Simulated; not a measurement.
# KSi3: what a guessed cell relaxes into

Where does this trial cell of KSi3 go when cell and atoms are let free?

Program: an electronic-structure code. Level of theory: DFT PBE, scalar-relativistic, plane waves, PAW. These are calculated values, not measurements.

## Step 1: Starting point

It takes space group P4/mmm (No. 123, tetragonal). The conventional cell has a = 6.523 Å, b = 6.523 Å, c = 3.261 Å, α = 90.00°, β = 90.00°, γ = 90.00°. K (site symmetry 4/mmm) is surrounded by 2 K at 3.26 Å and 4 Si at 3.26 Å. Si (site symmetry 4/mmm) has 6 Si at 3.26 Å as nearest neighbours. Si (site symmetry mmm) is surrounded by 2 K at 3.26 Å and 4 Si at 3.26 Å.

As a file:

```cif
data_structure
_symmetry_space_group_name_H-M 'P4/mmm'
_symmetry_Int_Tables_number 123
_cell_length_a 6.5228
_cell_length_b 6.5228
_cell_length_c 3.2614
_cell_angle_alpha 90.000
_cell_angle_beta 90.000
_cell_angle_gamma 90.000
_cell_volume 138.76
loop_
_atom_site_label
_atom_site_type_symbol
_atom_site_symmetry_multiplicity
_atom_site_Wyckoff_symbol
_atom_site_fract_x
_atom_site_fract_y
_atom_site_fract_z
_atom_site_occupancy
K1 K 1 c 0.50000 0.50000 0.00000 1
Si1 Si 1 a 0.00000 0.00000 0.00000 1
Si2 Si 2 f 0.00000 0.50000 0.00000 1
```

Recipe of the guess: ordered superstructure of sc (P4/mmm, No. 123). Its size is a rough estimate.

## Step 2: Probe: one point on a coarse mesh

Contents of input.yaml:

```yaml
crystal:
  lattice:
    - [6.5228184, 0.0, 0.0]
    - [0.0, 6.5228184, 0.0]
    - [0.0, 0.0, 3.2614092]
  atoms:
    - { symbol: K, position: [0.5, 0.5, 0.0] }
    - { symbol: Si, position: [0.0, 0.0, 0.0] }
    - { symbol: Si, position: [0.0, 0.5, 0.0] }
    - { symbol: Si, position: [0.5, 0.0, 0.0] }
basis:
  ecutwfc: 420
kpoints:
  mp_grid: { grid: [4, 4, 6] }
hamiltonian:
  xc: pbe
scf:
  occupations: { method: gaussian, width: 0.1 }
  lower_state_search: "off"
output:
  forces: true
  stress: true
  eigenvalues: true
```

Command:

```sh
$ dft run input.yaml --threads 1 --pin off --max-ram 2048MiB --backend cpu --events-out ev --progress --plain --runs-dir out
```

The log of the run:

```text
Warning: RAYON_NUM_THREADS=1 ignored (pool sized by the plan → 1); use --threads N
Engine: dft, aarch64-unknown-linux-gnu
Pseudopotentials: kind: paw
Pseudopotential: K, paw, valence charge 9, recommended cutoff 420 eV (normal), K.paw
Pseudopotential: Si, paw, valence charge 4, recommended cutoff 420 eV (normal), Si.paw
Functional definition: PBE
  parameter kappa = 0.804
  parameter beta = 0.06672455060314922
  exchange = pbe_x(kappa = kappa, mu = beta*pi^2/3)
  correlation = pbe_c(beta = beta)
Crystal: 4 atoms, lattice volume = 138.764 Å³
Basis set: ecut = 420 eV, 2735 PW (Γ), exchange–correlation on 90×90×48 points (8 copies of the dense FFT grid, shifted against one another)
Bands: 15, of which v1, the nominal top of the filled ones, is band 11 counted from 1 (10 counted from 0)
Symmetry: 16 space group operations
Space group: P4/mmm (ITA 123), of the structure as read, at distance tolerance 5.2e-5 Å
k-points: 24 of 96
Non-local potential: K, projectors of the file, l = 0: 3, l = 1: 2, l = 2: 2
Non-local potential: Si, projectors of the file, l = 0: 2, l = 1: 2, l = 2: 2
PAW form: soft (Blöchl's): semilocal exchange-correlation on the pseudo side does not see the compensation charge
PAW one-centre angular grid: K, 110 points (default); XC on 64 Gauss nodes
PAW one-centre angular grid: Si, 110 points (default); XC on 64 Gauss nodes
Initial density: superposition of atomic densities (neutral atoms: chi_scale 0, normalization atom), corrected by the library's trained network
Initial wavefunctions: pseudopotential atomic-orbital guess
Functional: x = pbe(κ = 0.804, μ = 0.2195149727645171), c = pbe(β = 0.06672455060314922)
SCF iter   1: F=—  HF=-3439.683729 eV  |F-HF|=—  |Δ(HF+E_count)|=         —  Δρ=2.51e-3  dr2=2.11e-2  ethr=1.77e-3  ⟨swp⟩=7.0  Hψ=2133  notcnv=0
preconditioner: auto → Kerker (q_TF=auto, 1.992 Å⁻¹)  [metal: Δε(μ)=0.025 eV  Ē_g=5.157 eV  σ=0.100 eV  W_gap=0.14  n_scr=14 (ndim 8)  ℏωp=11.4 eV  f_vac=0.000  D(μ)=5.19/eV (n_scr^D=38)]
SCF iter   2: F=—  HF=-3439.680275 eV  |F-HF|=—  |Δ(HF+E_count)|=   3.45e-3  Δρ=1.44e-3  dr2=8.27e-3  ethr=1.00e-4  ⟨swp⟩=1.2  Hψ=559  notcnv=0
SCF iter   3: F=—  HF=-3439.678482 eV  |F-HF|=—  |Δ(HF+E_count)|=   1.79e-3  Δρ=3.11e-4  dr2=5.22e-4  ethr=3.94e-5  ⟨swp⟩=2.3  Hψ=481  notcnv=0
SCF iter   4: F=—  HF=-3439.678385 eV  |F-HF|=—  |Δ(HF+E_count)|=   9.75e-5  Δρ=1.65e-4  dr2=8.68e-5  ethr=2.49e-6  ⟨swp⟩=2.4  Hψ=543  notcnv=0
SCF iter   5: F=—  HF=-3439.678359 eV  |F-HF|=—  |Δ(HF+E_count)|=   2.56e-5  Δρ=6.53e-5  dr2=1.76e-5  ethr=4.13e-7  ⟨swp⟩=2.4  Hψ=514  notcnv=0
SCF iter   6: F=—  HF=-3439.678357 eV  |F-HF|=—  |Δ(HF+E_count)|=   2.10e-6  Δρ=2.50e-5  dr2=1.84e-6  ethr=8.36e-8  ⟨swp⟩=1.6  Hψ=378  notcnv=0
SCF iter   7: F=—  HF=-3439.678357 eV  |F-HF|=—  |Δ(HF+E_count)|=   2.72e-7  Δρ=6.07e-6  dr2=1.57e-7  ethr=8.75e-9  ⟨swp⟩=2.2  Hψ=518  notcnv=0
SCF iter   8: F=-3439.678357 eV  HF=-3439.678357 eV  |F-HF|=5.69e-9  |Δ(HF+E_count)|=   3.68e-8  Δρ=2.16e-6  dr2=1.10e-8  ethr=4.76e-10  ⟨swp⟩=5.5  Hψ=1681  notcnv=0
SCF 1 converged in 8 iterations: F = -3439.678357 eV  dr2 = 1.10e-8
SCF converged after 8 iterations
Free energy (F): -3439.678357 eV
Harris-Foulkes:  -3439.678357 eV  (|F-HF|=5.69e-9)
Internal energy: -3439.651965 eV  (E = F + TS)
E sigma→0 (E₀):  -3439.665161 eV
Entropy (-TS):   -0.026393 eV (-6.598 meV/atom)
Fermi energy:    2.599247 eV
--- Per-component energies (eV) ---
  E_band       = -138.038852
  E_kinetic    = 353.320253
  E_local      = -828.856800  (includes V_loc(G=0)·N_el)
  E_nonlocal   = 89.180921
  E_hartree    = 286.213069
  E_xc         = -290.453464
  E_vxc        = -291.018736  (∫ρ·V_xc dr)
  E_paw        = -2316.703757  (= ΣΔE_a)
  E_vpaw       = -33.091899  (= ΣTr[D̂ρ^β])
  E_aug_tail   = 0.000020  (compensation charges beyond the density's cutoff)
  E_ewald      = -732.352208
  E_smearing   = -0.026393  (= −TS)
  E_closure    = -0.000000  (closes the sum)
  Σ components = -3439.678357   (vs F -3439.678357, Δ=0.00e0)
--- Forces (eV/Å), atoms counted from 1 ---
  atom   1  K      0.00000000     0.00000000     0.00000000
  atom   2  Si     0.00000000     0.00000000     0.00000000
  atom   3  Si    -0.00000000    -0.00000000     0.00000000
  atom   4  Si     0.00000000     0.00000000     0.00000000
  max |Σ_I F_I| component: 3.23e-29 eV/Å
--- Stress (GPa, compression-positive) ---
       -6.428448       0.000000       0.000000
        0.000000      -6.428448       0.000000
        0.000000       0.000000      -8.042509
  P = ⅓ Tr σ = -6.9665 GPa (-69.665 kbar)
--- Band table (eV; the first three rows and the last of 24) ---
  k-point 0: bands = ["-28.3561", "-11.8286", "-11.8286", "-11.5389", "-5.6284", "-4.2549", "-3.1304", "0.2462", "0.2462", "2.5898", "2.5898", "5.1738", "5.5647", "6.5792", "6.7984"]
  k-point 1: bands = ["-28.3304", "-11.7989", "-11.7989", "-11.7602", "-5.3155", "-3.9467", "-2.8168", "0.5314", "0.5314", "2.8428", "2.8428", "4.1661", "5.3402", "5.8131", "5.8902"]
  k-point 2: bands = ["-28.2783", "-12.1771", "-11.7387", "-11.7387", "-4.4860", "-3.1277", "-1.9777", "1.2767", "1.2767", "1.4362", "2.6827", "3.5194", "3.5194", "3.5418", "6.6422"]
  k-point 23: bands = ["-28.2518", "-12.3742", "-11.7135", "-11.7135", "-2.9120", "-2.6909", "-2.6909", "0.9848", "0.9848", "1.0243", "2.6021", "3.8198", "4.2884", "4.4526", "4.4526"]
```

Wall time 4.6 s (1 thread of Arm Neoverse V1, shared host); peak memory 0.35 GiB.

From the probe: pressure -7.0 GPa, largest force 0.00 eV/Å, gap on this mesh none (metal). A cheap, loose relaxation comes first.

## Step 3: A loose first relaxation

input.yaml: that of step 2 with these lines changed.

```diff
@@ -23 +23,6 @@
   eigenvalues: true
+relax:
+  adjacent_minimum: "off"
+  f_tol: 0.04
+  max_steps: 70
+  cell: { stress_tol: 0.4 }
```

Command:

```sh
$ dft run input.yaml --threads 1 --pin off --max-ram 2048MiB --backend cpu --events-out ev --progress --plain --runs-dir out
```

The log of the run:

```text
Warning: RAYON_NUM_THREADS=1 ignored (pool sized by the plan → 1); use --threads N
[... 9 set-up lines as earlier in the session ...]
Crystal: 4 atoms, lattice volume = 138.764 Å³
Basis set: ecut = 420 eV, 2735 PW (Γ), exchange–correlation on 90×90×48 points (8 copies of the dense FFT grid, shifted against one another)
Bands: 15, of which v1, the nominal top of the filled ones, is band 11 counted from 1 (10 counted from 0)
[... 2 set-up lines as earlier in the session ...]
k-points: 24 of 96
[... 8 set-up lines as earlier in the session ...]
SCF iter   1: F=—  HF=-3439.683729 eV  |F-HF|=—  |Δ(HF+E_count)|=         —  Δρ=2.51e-3  dr2=2.11e-2  ethr=1.77e-3  ⟨swp⟩=7.0  Hψ=2133  notcnv=0
preconditioner: auto → Kerker (q_TF=auto, 1.992 Å⁻¹)  [metal: Δε(μ)=0.025 eV  Ē_g=5.157 eV  σ=0.100 eV  W_gap=0.14  n_scr=14 (ndim 8)  ℏωp=11.4 eV  f_vac=0.000  D(μ)=5.19/eV (n_scr^D=38)]
SCF iter   2: F=—  HF=-3439.680275 eV  |F-HF|=—  |Δ(HF+E_count)|=   3.45e-3  Δρ=1.44e-3  dr2=8.27e-3  ethr=1.00e-4  ⟨swp⟩=1.2  Hψ=559  notcnv=0
SCF iter   3: F=—  HF=-3439.678482 eV  |F-HF|=—  |Δ(HF+E_count)|=   1.79e-3  Δρ=3.11e-4  dr2=5.22e-4  ethr=3.94e-5  ⟨swp⟩=2.3  Hψ=481  notcnv=0
SCF iter   4: F=—  HF=-3439.678385 eV  |F-HF|=—  |Δ(HF+E_count)|=   9.76e-5  Δρ=1.65e-4  dr2=8.68e-5  ethr=2.49e-6  ⟨swp⟩=2.4  Hψ=543  notcnv=0
SCF iter   5: F=—  HF=-3439.678359 eV  |F-HF|=—  |Δ(HF+E_count)|=   2.56e-5  Δρ=6.53e-5  dr2=1.76e-5  ethr=4.13e-7  ⟨swp⟩=2.4  Hψ=514  notcnv=0
SCF iter   6: F=—  HF=-3439.678357 eV  |F-HF|=—  |Δ(HF+E_count)|=   2.10e-6  Δρ=2.50e-5  dr2=1.84e-6  ethr=8.36e-8  ⟨swp⟩=1.6  Hψ=378  notcnv=0
SCF iter   7: F=—  HF=-3439.678357 eV  |F-HF|=—  |Δ(HF+E_count)|=   2.72e-7  Δρ=6.07e-6  dr2=1.57e-7  ethr=8.75e-9  ⟨swp⟩=2.2  Hψ=518  notcnv=0
SCF iter   8: F=-3439.678357 eV  HF=-3439.678357 eV  |F-HF|=5.69e-9  |Δ(HF+E_count)|=   3.68e-8  Δρ=2.16e-6  dr2=1.10e-8  ethr=4.76e-10  ⟨swp⟩=5.5  Hψ=1685  notcnv=0
SCF 1 converged in 8 iterations: F = -3439.678357 eV  dr2 = 1.10e-8
relax step   1: F+E_penalty+E_count = -3439.67835736 eV  Δ(F+E_penalty+E_count) = +0.000e0 eV  max|allowed force component| = 1.690e-28 eV/Å  Δτ_max = 0.0000 Å  P = -6.966 GPa  Ω = 138.764 Å³  (8 SCF iters, dr2 threshold 1.00e-7 eV, accepted)
Crystal: 4 atoms, lattice volume = 121.912 Å³
Basis set: ecut = 420 eV, 2367 PW (Γ), exchange–correlation on 90×90×48 points (8 copies of the dense FFT grid, shifted against one another)
Initial density: handed on by an earlier stage of this run
Initial wavefunctions: those handed on with the density
iter 1 solved again at ethr=4.33e-4 eV; its pass at ethr=3.10e-3 eV (dr2=9.10e-2 eV) is discarded
SCF iter   1: F=—  HF=-3440.433890 eV  |F-HF|=—  |Δ(HF+E_count)|=         —  Δρ=3.73e-3  dr2=9.18e-2  ethr=4.33e-4  ⟨swp⟩=1.0  Hψ=2534  notcnv=0
preconditioner: auto → Kerker (q_TF=auto, 2.035 Å⁻¹)  [metal: Δε(μ)=0.036 eV  Ē_g=5.496 eV  σ=0.100 eV  W_gap=0.20  n_scr=14 (ndim 8)  ℏωp=12.1 eV  f_vac=0.000  D(μ)=3.20/eV (n_scr^D=14)]
SCF iter   2: F=—  HF=-3440.421340 eV  |F-HF|=—  |Δ(HF+E_count)|=   1.25e-2  Δρ=1.57e-3  dr2=1.69e-2  ethr=4.33e-4  ⟨swp⟩=1.0  Hψ=360  notcnv=0
SCF iter   3: F=—  HF=-3440.418403 eV  |F-HF|=—  |Δ(HF+E_count)|=   2.94e-3  Δρ=6.30e-4  dr2=2.28e-3  ethr=8.04e-5  ⟨swp⟩=1.4  Hψ=371  notcnv=0
SCF iter   4: F=—  HF=-3440.417745 eV  |F-HF|=—  |Δ(HF+E_count)|=   6.58e-4  Δρ=2.23e-4  dr2=1.59e-4  ethr=1.09e-5  ⟨swp⟩=2.5  Hψ=476  notcnv=0
SCF iter   5: F=—  HF=-3440.417664 eV  |F-HF|=—  |Δ(HF+E_count)|=   8.04e-5  Δρ=5.42e-5  dr2=5.50e-6  ethr=7.59e-7  ⟨swp⟩=2.5  Hψ=607  notcnv=0
SCF iter   6: F=-3440.417667 eV  HF=-3440.417667 eV  |F-HF|=1.96e-7  |Δ(HF+E_count)|=   2.88e-6  Δρ=1.29e-5  dr2=2.45e-7  ethr=1.90e-9  ⟨swp⟩=4.5  Hψ=1984  notcnv=0
SCF 2 converged in 6 iterations: F = -3440.417667 eV  dr2 = 2.45e-7
relax step   2: F+E_penalty+E_count = -3440.41766742 eV  Δ(F+E_penalty+E_count) = -7.393e-1 eV  max|allowed force component| = 7.642e-29 eV/Å  Δτ_max = 0.0000 Å  P = -6.711 GPa  Ω = 121.912 Å³  energy of the carried Pulay correction = +8.543e-4 eV  (6 SCF iters, dr2 threshold 4.00e-7 eV, accepted)
Crystal: 4 atoms, lattice volume = 109.152 Å³
Basis set: ecut = 420 eV, 2133 PW (Γ), exchange–correlation on 90×90×48 points (8 copies of the dense FFT grid, shifted against one another)
iter 1 solved again at ethr=2.73e-4 eV; its pass at ethr=3.10e-3 eV (dr2=5.72e-2 eV) is discarded
SCF iter   1: F=—  HF=-3440.979907 eV  |F-HF|=—  |Δ(HF+E_count)|=         —  Δρ=3.45e-3  dr2=5.80e-2  ethr=2.73e-4  ⟨swp⟩=1.0  Hψ=2492  notcnv=0
preconditioner: auto → none  [insulator: Δε(μ)=0.115 eV  Ē_g=9.108 eV  σ=0.100 eV  W_gap=0.54  n_scr=12 (ndim 8)  ℏωp=15.4 eV  f_vac=0.000  D(μ)=2.26/eV (n_scr^D=8)  ε∞_Penn≈3.8]
SCF iter   2: F=—  HF=-3440.967846 eV  |F-HF|=—  |Δ(HF+E_count)|=   1.21e-2  Δρ=1.02e-3  dr2=1.94e-3  ethr=2.73e-4  ⟨swp⟩=2.2  Hψ=485  notcnv=0
SCF iter   3: F=—  HF=-3440.967790 eV  |F-HF|=—  |Δ(HF+E_count)|=   5.62e-5  Δρ=4.87e-4  dr2=2.27e-4  ethr=9.24e-6  ⟨swp⟩=2.0  Hψ=460  notcnv=0
SCF iter   4: F=—  HF=-3440.967813 eV  |F-HF|=—  |Δ(HF+E_count)|=   2.28e-5  Δρ=7.33e-5  dr2=4.80e-6  ethr=1.08e-6  ⟨swp⟩=2.3  Hψ=544  notcnv=0
iter 5 did not close the SCF: its close was put off for the readings that it lacked (scf_convergence_deferred on its scf_iter line)
SCF iter   5: F=-3440.967816 eV  HF=-3440.967816 eV  |F-HF|=8.06e-8  |Δ(HF+E_count)|=   3.39e-6  Δρ=1.44e-5  dr2=2.18e-7  ethr=2.29e-8  ⟨swp⟩=2.0  Hψ=608  notcnv=0
SCF iter   6: F=-3440.967816 eV  HF=-3440.967816 eV  |F-HF|=1.07e-9  |Δ(HF+E_count)|=   1.78e-8  Δρ=1.83e-6  dr2=4.33e-9  ethr=1.04e-9  ⟨swp⟩=3.7  Hψ=1658  notcnv=0
SCF 3 converged in 6 iterations: F = -3440.967816 eV  dr2 = 4.33e-9
relax step   3: F+E_penalty+E_count = -3440.96781619 eV  Δ(F+E_penalty+E_count) = -5.501e-1 eV  max|allowed force component| = 2.869e-29 eV/Å  Δτ_max = 0.0000 Å  P = -5.891 GPa  Ω = 109.152 Å³  energy of the carried Pulay correction = +1.577e-3 eV  (6 SCF iters, dr2 threshold 4.00e-7 eV, accepted)
[... 11 lines left out ...]
relax step   4: F+E_penalty+E_count = -3441.36176973 eV  Δ(F+E_penalty+E_count) = -3.940e-1 eV  max|allowed force component| = 4.930e-30 eV/Å  Δτ_max = 0.0000 Å  P = -4.283 GPa  Ω = 98.693 Å³  energy of the carried Pulay correction = +2.226e-3 eV  (6 SCF iters, dr2 threshold 4.00e-7 eV, accepted)
[... 11 lines left out ...]
relax step   5: F+E_penalty+E_count = -3441.58812551 eV  Δ(F+E_penalty+E_count) = -2.264e-1 eV  max|allowed force component| = 5.124e-30 eV/Å  Δτ_max = 0.0000 Å  P = -1.414 GPa  Ω = 89.927 Å³  energy of the carried Pulay correction = +2.815e-3 eV  (6 SCF iters, dr2 threshold 4.00e-7 eV, accepted)
[... 11 lines left out ...]
relax step   6: F+E_penalty+E_count = -3441.56672288 eV  Δ(F+E_penalty+E_count) = +2.140e-2 eV  max|allowed force component| = 1.035e-30 eV/Å  Δτ_max = 0.0000 Å  P = +2.241 GPa  Ω = 84.966 Å³  energy of the carried Pulay correction = +3.166e-3 eV  (6 SCF iters, dr2 threshold 4.00e-7 eV, rejected (line search))
[... 13 lines left out ...]
relax step   7: F+E_penalty+E_count = -3441.60897752 eV  Δ(F+E_penalty+E_count) = -2.085e-2 eV  max|allowed force component| = 3.550e-30 eV/Å  Δτ_max = 0.0000 Å  P = -0.239 GPa  Ω = 87.999 Å³  energy of the carried Pulay correction = +2.949e-3 eV  (7 SCF iters, accepted)
[... 12 lines left out ...]
relax step   8: F+E_penalty+E_count = -3441.60999915 eV  Δ(F+E_penalty+E_count) = -1.022e-3 eV  max|allowed force component| = 2.525e-29 eV/Å  Δτ_max = 0.0000 Å  P = -0.089 GPa  Ω = 87.585 Å³  energy of the carried Pulay correction = +2.979e-3 eV  (6 SCF iters, dr2 threshold 4.00e-7 eV, accepted)
Basis set: ecut = 420 eV, 1725 PW (Γ), exchange–correlation on 80×80×36 points (8 copies of the dense FFT grid, shifted against one another)
Initial wavefunctions: pseudopotential atomic-orbital guess (no wavefunctions were taken with the density)
iter 1 solved again at ethr=1.03e-7 eV; its pass at ethr=3.10e-3 eV (dr2=2.16e-5 eV) is discarded
SCF iter   1: F=—  HF=-3441.609591 eV  |F-HF|=—  |Δ(HF+E_count)|=         —  Δρ=8.50e-5  dr2=6.74e-7  ethr=1.03e-7  ⟨swp⟩=3.0  Hψ=3272  notcnv=0
preconditioner: auto → none  [insulator: Δε(μ)=0.151 eV  Ē_g=9.976 eV  σ=0.100 eV  W_gap=0.71  n_scr=8 (ndim 8)  ℏωp=17.3 eV  f_vac=0.000  D(μ)=1.95/eV (n_scr^D=8)  ε∞_Penn≈4.0]
SCF iter   2: F=—  HF=-3441.609326 eV  |F-HF|=—  |Δ(HF+E_count)|=   2.65e-4  Δρ=4.22e-5  dr2=1.59e-7  ethr=3.21e-9  ⟨swp⟩=2.0  Hψ=615  notcnv=0
SCF iter   3: F=—  HF=-3441.609328 eV  |F-HF|=—  |Δ(HF+E_count)|=   1.09e-6  Δρ=4.80e-6  dr2=5.00e-9  ethr=7.56e-10  ⟨swp⟩=2.0  Hψ=605  notcnv=0
iter 4 did not close the SCF: its close was put off for the readings that it lacked (scf_convergence_deferred on its scf_iter line)
SCF iter   4: F=-3441.609328 eV  HF=-3441.609328 eV  |F-HF|=5.16e-10  |Δ(HF+E_count)|=   1.32e-8  Δρ=8.67e-7  dr2=3.21e-10  ethr=2.38e-11  ⟨swp⟩=2.0  Hψ=604  notcnv=0
iter 5 did not close the SCF: its close was put off for the readings that it lacked (scf_convergence_deferred on its scf_iter line)
SCF iter   5: F=-3441.609328 eV  HF=-3441.609328 eV  |F-HF|=1.74e-10  |Δ(HF+E_count)|=  4.32e-10  Δρ=4.56e-7  dr2=5.58e-11  ethr=1.53e-12  ⟨swp⟩=2.5  Hψ=612  notcnv=0
SCF iter   6: F=-3441.609328 eV  HF=-3441.609328 eV  |F-HF|=2.27e-12  |Δ(HF+E_count)|=  1.87e-10  Δρ=6.02e-8  dr2=6.78e-12  ethr=1.00e-12  ⟨swp⟩=2.0  Hψ=1073  notcnv=0
SCF 9 converged in 6 iterations: F = -3441.609328 eV  dr2 = 6.78e-12
relax step   9: F+E_penalty+E_count = -3441.60932760 eV  Δ(F+E_penalty+E_count) = +6.715e-4 eV  max|allowed force component| = 2.525e-29 eV/Å  Δτ_max = 0.0000 Å  P = -0.099 GPa  Ω = 87.585 Å³  stress off target by 1.45e-1 GPa  SCF on the basis re-selected at this cell (its energy is not comparable with the rows above)  (6 SCF iters)
basis re-selected at this cell: Δ(F+E_penalty+E_count) = +6.715e-4 eV, ΔP = -0.010 GPa vs the last step (what re-selecting the basis moved, of the pressure what is left beyond the Pulay correction that the steps carried, after the strain that the cell walked since its last selection, with what the two solves' SCF thresholds leave and, on support functions, any second-order correction that the steps lacked; it is no measure of the basis error at this ecutwfc). The dense FFT grid was sized anew with the basis: this SCF ran on 40×40×18 points, the steps before it on 45×45×24, so part of this shift can come from that change (see relax.cell in the input reference). This SCF's stress stands 1.45e-1 GPa from its target on what of the cell is left free (relax.cell.stress_tol is 4.00e-1 GPa) and its largest allowed force component is 2.52e-29 eV/Å (relax.f_tol is 4.00e-2 eV/Å): within both
SCF converged after 6 iterations
Free energy (F): -3441.609328 eV
Harris-Foulkes:  -3441.609328 eV  (|F-HF|=2.27e-12)
Internal energy: -3441.599567 eV  (E = F + TS)
E sigma→0 (E₀):  -3441.604447 eV
Entropy (-TS):   -0.009760 eV (-2.440 meV/atom)
Fermi energy:    6.502173 eV
--- Per-component energies (eV) ---
  E_band       = -69.293275
  E_kinetic    = 369.867944
  E_local      = -696.814442  (includes V_loc(G=0)·N_el)
  E_nonlocal   = 89.780901
  E_hartree    = 252.411253
  E_xc         = -298.367692
  E_vxc        = -301.964450  (∫ρ·V_xc dr)
  E_paw        = -2318.555575  (= ΣΔE_a)
  E_vpaw       = -34.985764  (= ΣTr[D̂ρ^β])
  E_aug_tail   = 0.000018  (compensation charges beyond the density's cutoff)
  E_ewald      = -839.921975
  E_smearing   = -0.009760  (= −TS)
  E_closure    = 0.000000  (closes the sum)
  Σ components = -3441.609328   (vs F -3441.609328, Δ=0.00e0)
--- Forces (eV/Å), atoms counted from 1 ---
  atom   1  K     -0.00000000     0.00000000    -0.00000000
  atom   2  Si     0.00000000    -0.00000000     0.00000000
  atom   3  Si    -0.00000000    -0.00000000     0.00000000
  atom   4  Si     0.00000000     0.00000000    -0.00000000
  max |Σ_I F_I| component: 3.17e-29 eV/Å
--- Stress (GPa, compression-positive) ---
       -0.145269       0.000000      -0.000000
        0.000000      -0.145269      -0.000000
       -0.000000      -0.000000      -0.005406
  P = ⅓ Tr σ = -0.0986 GPa (-0.986 kbar)
--- Band table (eV; the first three rows and the last of 24) ---
  k-point 0: bands = ["-25.1326", "-8.5795", "-8.5795", "-6.4946", "-4.0414", "-2.0815", "-0.1964", "2.3809", "2.3809", "5.9052", "5.9052", "8.0942", "10.3182", "11.1110", "11.4962"]
  k-point 1: bands = ["-24.9344", "-8.4083", "-8.4083", "-7.6049", "-3.4333", "-1.4813", "0.4055", "2.9240", "2.9240", "6.3592", "6.3592", "8.6638", "10.0688", "11.3872", "11.3990"]
  k-point 2: bands = ["-24.5017", "-9.4982", "-8.0425", "-8.0425", "-1.6557", "0.2960", "2.1759", "4.4807", "4.4807", "5.4525", "7.1388", "7.5941", "7.5941", "8.8320", "10.2625"]
  k-point 23: bands = ["-24.2627", "-10.3487", "-7.8620", "-7.8620", "2.0109", "2.4707", "2.4707", "3.0141", "3.0141", "3.2972", "7.1576", "8.5859", "9.3636", "10.2424", "10.2424"]
--- Relaxed structure (8 steps of the walk, 7 accepted, 1 SCFs on fresh bases) ---
  F+E_penalty+E_count = -3441.60932760 eV   max|allowed force component| = 2.525e-29 eV/Å   (the final SCF, on the basis selected at the relaxed cell)
  cell:  # Å, volume = 87.5853 Å³
    - [5.840543160323296, 3.761105500212329e-33, 0.0]
    - [1.8198897581672556e-33, 5.840543160323296, 0.0]
    - [0.0, 0.0, 2.567584385938168]
  atoms:
    - { symbol: K, position: [0.49999999999999994, 0.49999999999999994, 0.0] }
    - { symbol: Si, position: [9.471688233457198e-34, -1.607496785336658e-36, 0.0] }
    - { symbol: Si, position: [-1.0009442763439776e-33, 0.49999999999999994, 0.0] }
    - { symbol: Si, position: [0.49999999999999994, -1.3807892790638427e-34, 0.0] }
```

Run time: 33 s. Hardware: 1 thread of Arm Neoverse V1, shared host; peak memory 0.36 GiB.

Step by step:

```csv
step,energy from step 1 (eV/cell),largest force component (eV/Å),pressure (GPa),volume (Å³)
1,0.0000,0.0000,-6.97,138.76
2,-0.7393,0.0000,-6.71,121.91
3,-1.2895,0.0000,-5.89,109.15
4,-1.6834,0.0000,-4.28,98.69
5,-1.9098,0.0000,-1.41,89.93
6,-1.8884,0.0000,2.24,84.97
7,-1.9306,0.0000,-0.24,88.00
8,-1.9316,0.0000,-0.09,87.59
9,-1.9310,0.0000,-0.10,87.59
```

Step 1 is the start. Step 9 repeats the geometry before it on a plane-wave basis chosen anew for that cell, so its energy need not be comparable with the rows above. Step 6 was tried and not accepted.

|  | before | after | change |
| --- | --- | --- | --- |
| a (Å) | 6.523 | 5.841 | -10.5 % |
| b (Å) | 6.523 | 5.841 | -10.5 % |
| c (Å) | 3.261 | 2.568 | -21.3 % |
| volume (Å³/atom) | 34.69 | 21.90 | -36.9 % |
| shortest distance (Å) | 3.261 | 2.568 | -21.3 % |
| space group (0.01 Å) | P4/mmm | P4/mmm | same |

The run keeps the 16 symmetry operations of the start, so it could not have lowered the symmetry.

(Continued in part 2 of 2.)
